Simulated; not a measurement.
# HgMo3: one candidate structure, part 2 of 2

Where does HgMo3 go from the start given, ReO3 type (Pm-3m, No. 221)?

DFT PBE, scalar-relativistic, plane waves, PAW.

## 4. Relaxing cell and atoms (candidate A)

input.yaml

```yaml
crystal:
  lattice:
    - [5.0035451916, 0.0, 0.0]
    - [0.0, 5.0035451916, 0.0]
    - [0.0, 0.0, 5.0035451916]
  atoms:
    - { symbol: Hg, position: [0.0, 0.0, 0.0] }
    - { symbol: Mo, position: [0.5, 0.0, 0.0] }
    - { symbol: Mo, position: [0.0, 0.5, 0.0] }
    - { symbol: Mo, position: [0.0, 0.0, 0.5] }
basis:
  ecutwfc: 420
kpoints:
  mp_grid: { grid: [10, 10, 10] }
hamiltonian:
  xc: pbe
scf:
  occupations: { method: gaussian, width: 0.1 }
output:
  forces: true
  stress: true
  eigenvalues: true
relax:
  adjacent_minimum: "off"
  f_tol: 0.01
  max_steps: 80
  cell: { stress_tol: 0.05 }
```

Command:

```console
> dft run input.yaml --threads 1 --pin off --max-ram 2560MiB --backend cpu --events-out ev --progress --plain --runs-dir out
```

Log, shortened:

```text
Warning: RAYON_NUM_THREADS=1 ignored (pool sized by the plan → 1); use --threads N
[...]
Pseudopotentials: kind: paw
Pseudopotential: Hg, paw, valence charge 20, recommended cutoff 420 eV (normal), Hg.paw
Pseudopotential: Mo, paw, valence charge 14, recommended cutoff 420 eV (normal), Mo.paw
Functional definition: PBE
[...]
Crystal: 4 atoms, lattice volume = 125.266 Å³
Basis set: ecut = 420 eV, 2469 PW (Γ), exchange–correlation on 72×72×72 points (8 copies of the dense FFT grid, shifted against one another)
Bands: 38, of which v1, the nominal top of the filled ones, is band 31 counted from 1 (30 counted from 0)
Symmetry: 48 space group operations
Space group: Pm-3m (ITA 221), of the structure as read, at distance tolerance 5.0e-5 Å
k-points: 56 of 1000
[...]
SCF iter   1: F=—  HF=-28666.536366 eV  |F-HF|=—  |Δ(HF+E_count)|=         —  Δρ=1.26e-2  dr2=8.05e-2  ethr=1.77e-3  ⟨swp⟩=5.7  Hψ=7608  notcnv=0
[...]
--- Stress (GPa, compression-positive) ---
       -0.000521       0.000000       0.000000
        0.000000      -0.000521      -0.000000
        0.000000      -0.000000      -0.000521
  P = ⅓ Tr σ = -0.0005 GPa (-0.005 kbar)
--- Band table (eV; the first three rows and the last of 56) ---
[...]
--- Relaxed structure (3 steps of the walk, 3 accepted, 1 SCFs on fresh bases) ---
  F+E_penalty+E_count = -28666.54644138 eV   max|allowed force component| = 1.103e-29 eV/Å   (the final SCF, on the basis selected at the relaxed cell)
  cell:  # Å, volume = 125.5274 Å³
    - [5.00702191438709, -2.246918268451775e-34, 0.0]
    - [-1.6049416203226962e-34, 5.00702191438709, 0.0]
    - [-1.2839532962581572e-34, 0.0, 5.00702191438709]
  atoms:
    - { symbol: Hg, position: [-3.1178679241383125e-47, -1.148688182577273e-47, 5.469943726558445e-48] }
    - { symbol: Mo, position: [0.5, -2.6078165276369553e-47, -4.740617896350649e-48] }
    - { symbol: Mo, position: [1.2580703490403965e-47, 0.5, 4.0112920661428595e-48] }
    - { symbol: Mo, position: [-3.1910137873790724e-47, 2.716738717524026e-47, 0.5] }
```

It took 53 s on 1 thread of Intel Xeon Platinum 8259CL at 2.50GHz (Skylake/Cascade Lake), shared host; peak memory 0.54 GiB.

Relaxation path:

```
step  E - E(step 1) (eV/cell)  largest force component (eV/Å)  pressure (GPa)  volume (Å³)
   1                   0.0000                          0.0000            0.15       125.27
   2                   0.0000                          0.0000           -0.12       125.73
   3                  -0.0001                          0.0000            0.00       125.53
   4                  -0.0001                          0.0000            0.00       125.53
```

Step 1 is the start. Step 4 repeats the geometry before it on a plane-wave basis chosen anew for that cell, so its energy need not be comparable with the rows above.

|  | before | after | change |
| --- | --- | --- | --- |
| a (Å) | 5.004 | 5.007 | +0.1 % |
| b (Å) | 5.004 | 5.007 | +0.1 % |
| c (Å) | 5.004 | 5.007 | +0.1 % |
| volume (Å³/atom) | 31.32 | 31.38 | +0.2 % |
| shortest distance (Å) | 2.502 | 2.504 | +0.1 % |
| space group (0.01 Å) | Pm-3m | Pm-3m | same |

The run keeps the 48 symmetry operations of the start, so it could not have lowered the symmetry.

## 5. Changed: xc_grid 3

input.yaml

```yaml
crystal:
  lattice:
    - [5.0070219144, 0.0, 0.0]
    - [0.0, 5.0070219144, 0.0]
    - [0.0, 0.0, 5.0070219144]
  atoms:
    - { symbol: Hg, position: [0.0, 0.0, 0.0] }
    - { symbol: Mo, position: [0.5, 0.0, 0.0] }
    - { symbol: Mo, position: [0.0, 0.5, 0.0] }
    - { symbol: Mo, position: [0.0, 0.0, 0.5] }
basis:
  ecutwfc: 420
  xc_grid: 3
kpoints:
  mp_grid: { grid: [10, 10, 10] }
hamiltonian:
  xc: pbe
scf:
  occupations: { method: gaussian, width: 0.1 }
output:
  forces: true
  eigenvalues: true
  stress: true
```

Command:

```console
> dft run input.yaml --threads 1 --pin off --max-ram 2560MiB --backend cpu --events-out ev --progress --plain --runs-dir out
```

Log, shortened:

```text
Warning: RAYON_NUM_THREADS=1 ignored (pool sized by the plan → 1); use --threads N
[...]
Pseudopotentials: kind: paw
Pseudopotential: Hg, paw, valence charge 20, recommended cutoff 420 eV (normal), Hg.paw
Pseudopotential: Mo, paw, valence charge 14, recommended cutoff 420 eV (normal), Mo.paw
Functional definition: PBE
[...]
Crystal: 4 atoms, lattice volume = 125.527 Å³
Basis set: ecut = 420 eV, 2517 PW (Γ), exchange–correlation on 108×108×108 points (27 copies of the dense FFT grid, shifted against one another)
Bands: 38, of which v1, the nominal top of the filled ones, is band 31 counted from 1 (30 counted from 0)
Symmetry: 48 space group operations
Space group: Pm-3m (ITA 221), of the structure as read, at distance tolerance 5.0e-5 Å
k-points: 56 of 1000
[...]
SCF iter   1: F=—  HF=-28666.536454 eV  |F-HF|=—  |Δ(HF+E_count)|=         —  Δρ=1.26e-2  dr2=8.05e-2  ethr=1.77e-3  ⟨swp⟩=5.6  Hψ=7527  notcnv=0
[...]
SCF iter   7: F=-28666.546442 eV  HF=-28666.546442 eV  |F-HF|=1.34e-8  |Δ(HF+E_count)|=   3.79e-7  Δρ=3.21e-6  dr2=1.78e-8  ethr=1.61e-10  ⟨swp⟩=7.6  Hψ=8191  notcnv=0
[...]
SCF converged after 7 iterations
Free energy (F): -28666.546442 eV
[...]
E sigma→0 (E₀):  -28666.531006 eV
Entropy (-TS):   -0.030872 eV (-7.718 meV/atom)
Fermi energy:    8.721229 eV
[...]
--- Forces (eV/Å), atoms counted from 1 ---
  atom   1  Hg     0.00000000    -0.00000000     0.00000000
  atom   2  Mo    -0.00000000    -0.00000000    -0.00000000
  atom   3  Mo     0.00000000     0.00000000    -0.00000000
  atom   4  Mo     0.00000000    -0.00000000     0.00000000
[...]
--- Stress (GPa, compression-positive) ---
       -0.000407       0.000000       0.000000
        0.000000      -0.000407       0.000000
       -0.000000       0.000000      -0.000407
  P = ⅓ Tr σ = -0.0004 GPa (-0.004 kbar)
--- Band table (eV; the first three rows and the last of 56) ---
[...]
```

Wall time 12 s (1 thread of Intel Xeon Platinum 8259CL at 2.50GHz (Skylake/Cascade Lake), shared host); peak memory 0.55 GiB.

```csv
run,ending,energy change,pressure (GPa),gap (eV),force (eV/Å),cycles,time
step 4,converged,0,0.0,0.00,0.00,-,53 s
variant,converged,0.0 meV/atom,0.0,0.00,0.00,7,12 s
```

Changing the numerical grids leaves the energy as it was (0.0 meV/atom).

## 6. What came out

What follows sums up all 2 parts.

Formation energies count from the elements, computed with the same settings in runs not shown here.

Rows marked E are candidates relaxed earlier by the same steps.

```
candidate                                   start  space group at the end  atoms  volume (Å³/atom)  energy above the lowest (meV/atom)  gap on the mesh (eV)  formation energy (eV/atom)
       E1  Ni3Sn (D0_19) type (P6_3/mmc, No. 194)                P6_3/mmc      8             16.96                                 0.0                  0.00                      +0.323
        A              ReO3 type (Pm-3m, No. 221)                   Pm-3m      4             31.38                              3422.8                  0.00                      +3.745
```

What this shows: E1 (P6_3/mmc) is lowest, 3423 meV/atom under A. Other structures, not tried here, may lie lower. The lowest formation energy here, +0.32 eV/atom, is positive, so the elements lie lower than the structures tried; another structure of the compound can lie lower. Spin-orbit coupling is left out for Hg.
